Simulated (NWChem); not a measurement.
|  | SMILES | formula | geometry optimised at |
|---|---|---|---|
| A | C=C=C(C)C | C5H8 | PBE0/def2-SVP |
| B | [OH][Pb][OH] | PbH2O2, singlet | PBE0/def2-SVP |
| C | C[C@@H](O)[SiH3] | C2H8OSi | PBE0/def2-SVP |
| D | C=C=CC=C | C5H6 | PBE-D3(BJ)/def2-SVP |

### Question
Rank by dipole moment, lowest first, as NWChem gives it at KT2/def2-SVP; def2 core potentials past Kr. Flexible species stand in one conformer each, which need not be the lowest.

### Answer
D (0.25 D), A (0.61 D), C (1.08 D), B (2.96 D)
